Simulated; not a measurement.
**CuO2: one candidate structure**

Aim: relax CuO2 from this start, beta-cristobalite type (Fd-3m, No. 227), and see where it ends.

Program: an electronic-structure code. Level of theory: DFT PBE, scalar-relativistic, plane waves, PAW. These are calculated values, not measurements.

### Step 1. The starting structure

Symmetry: Fd-3m, No. 227, cubic system. The conventional cell has a = 6.829 Å, b = 6.829 Å, c = 6.829 Å, α = 90.00°, β = 90.00°, γ = 90.00°. Cu (site symmetry -43m) is surrounded by 4 O at 1.48 Å. Around O (site symmetry -3m) lie 2 Cu at 1.48 Å.

As a file:

```cif
data_structure
_symmetry_space_group_name_H-M 'P 1'
_symmetry_Int_Tables_number 1
_cell_length_a 4.8285
_cell_length_b 4.8285
_cell_length_c 4.8285
_cell_angle_alpha 60.000
_cell_angle_beta 60.000
_cell_angle_gamma 60.000
_cell_volume 79.60
loop_
_atom_site_label
_atom_site_type_symbol
_atom_site_fract_x
_atom_site_fract_y
_atom_site_fract_z
_atom_site_occupancy
Cu1 Cu 0.50000 0.50000 0.50000 1
Cu2 Cu 0.75000 0.75000 0.75000 1
O1 O 0.62500 0.62500 0.62500 1
O2 O 0.12500 0.62500 0.62500 1
O3 O 0.62500 0.62500 0.12500 1
O4 O 0.62500 0.12500 0.62500 1
```

### Step 2. Probe: one point at the start

input.yaml

```yaml
crystal:
  lattice:
    - [0.0, 3.4142734206, 3.4142734206]
    - [3.4142734206, 0.0, 3.4142734206]
    - [3.4142734206, 3.4142734206, 0.0]
  atoms:
    - { symbol: Cu, position: [0.5, 0.5, 0.5], spin: 1.0 }
    - { symbol: Cu, position: [0.75, 0.75, 0.75], spin: 1.0 }
    - { symbol: O, position: [0.625, 0.625, 0.625] }
    - { symbol: O, position: [0.125, 0.625, 0.625] }
    - { symbol: O, position: [0.625, 0.625, 0.125] }
    - { symbol: O, position: [0.625, 0.125, 0.625] }
basis:
  ecutwfc: 420
kpoints:
  mp_grid: { grid: [4, 4, 4] }
hamiltonian:
  xc: pbe
scf:
  occupations: { method: gaussian, width: 0.1 }
  lower_state_search: "off"
output:
  forces: true
  stress: true
  eigenvalues: true
  populations: true
magnetization:
  spin_polarized: true
```

The run is started by

```sh
> dft run input.yaml --threads 1 --pin off --max-ram 2560MiB --backend cpu --events-out ev --progress --plain --runs-dir out
```

The log of the run, shortened:

```text
Warning: RAYON_NUM_THREADS=1 ignored (pool sized by the plan → 1); use --threads N
[...]
Pseudopotentials: kind: paw
Pseudopotential: Cu, paw, valence charge 19, recommended cutoff 420 eV (normal), Cu.paw
Pseudopotential: O, paw, valence charge 6, recommended cutoff 420 eV (normal), O.paw
Functional definition: PBE
[...]
Crystal: 6 atoms, lattice volume = 79.602 Å³
Basis set: ecut = 420 eV, 1471 PW (Γ), exchange–correlation on 72×72×72 points (8 copies of the dense FFT grid, shifted against one another)
Bands: 39, of which v1, the nominal top of the filled ones, is band 31 counted from 1 (30 counted from 0)
Symmetry: 48 space group operations
Space group: Fd-3m (ITA 227), of the structure as read, at distance tolerance 4.3e-5 Å
Magnetic group: BNS 227.128 (UNI 1630), of the structure as read, at distance tolerance 4.3e-5 Å
k-points: 8 of 64
[...]
WARN: the starting moments were not kept: the SCF closed with an absolute magnetisation of 3.8e-6 μB, where they sum to 2 μB in size (2 sites). That is at most 0.1 of that sum. Measured as dr2_m measures the in/out step, that magnetisation stands 3.9e-12 eV from none, at or under the [...]
--- Forces (eV/Å), atoms counted from 1 ---
  atom   1  Cu     0.00000000    -0.00000000    -0.00000000
  atom   2  Cu     0.00000000     0.00000000     0.00000000
  atom   3  O      0.00000000    -0.00000000    -0.00000000
  atom   4  O     -0.00000000     0.00000000    -0.00000000
  atom   5  O      0.00000000    -0.00000000     0.00000000
  atom   6  O      0.00000000     0.00000000     0.00000000
[...]
--- Stress (GPa, compression-positive) ---
      123.290522       0.000000      -0.000000
        0.000000     123.290522       0.000000
       -0.000000       0.000000     123.290522
  P = ⅓ Tr σ = 123.2905 GPa (1232.905 kbar)
--- Band table (eV; the first three rows and the last of 16) ---
[...]
--- Löwdin populations: 6 sites ---
  site symbol       q [e]    m [muB]
     0     Cu     17.1505    -0.0000
     1     Cu     17.1505    -0.0000
     2      O      6.8146     0.0000
     3      O      6.8146     0.0000
     4      O      6.8146     0.0000
     5      O      6.8146     0.0000
  spilling = 0.007109 (of n_electrons = 62.000000)
```

It took 6.4 s on 1 thread of Arm Neoverse V2, shared host; peak memory 0.4 GiB.

By site:

| atom | Löwdin electrons |
| --- | --- |
| Cu1 | 17.15 |
| Cu2 | 17.15 |
| O3 | 6.81 |
| O4 | 6.81 |
| O5 | 6.81 |
| O6 | 6.81 |

The Löwdin counts miss 0.44 of the 62 electrons, which the atomic orbitals do not span, so they are no charges.

The probe gives pressure 123.3 GPa, largest force 0.00 eV/Å, gap on this mesh none (metal). Stress or forces are large, so a loose relaxation on a coarse mesh comes first.

(Part 1 of 2 ends here.)
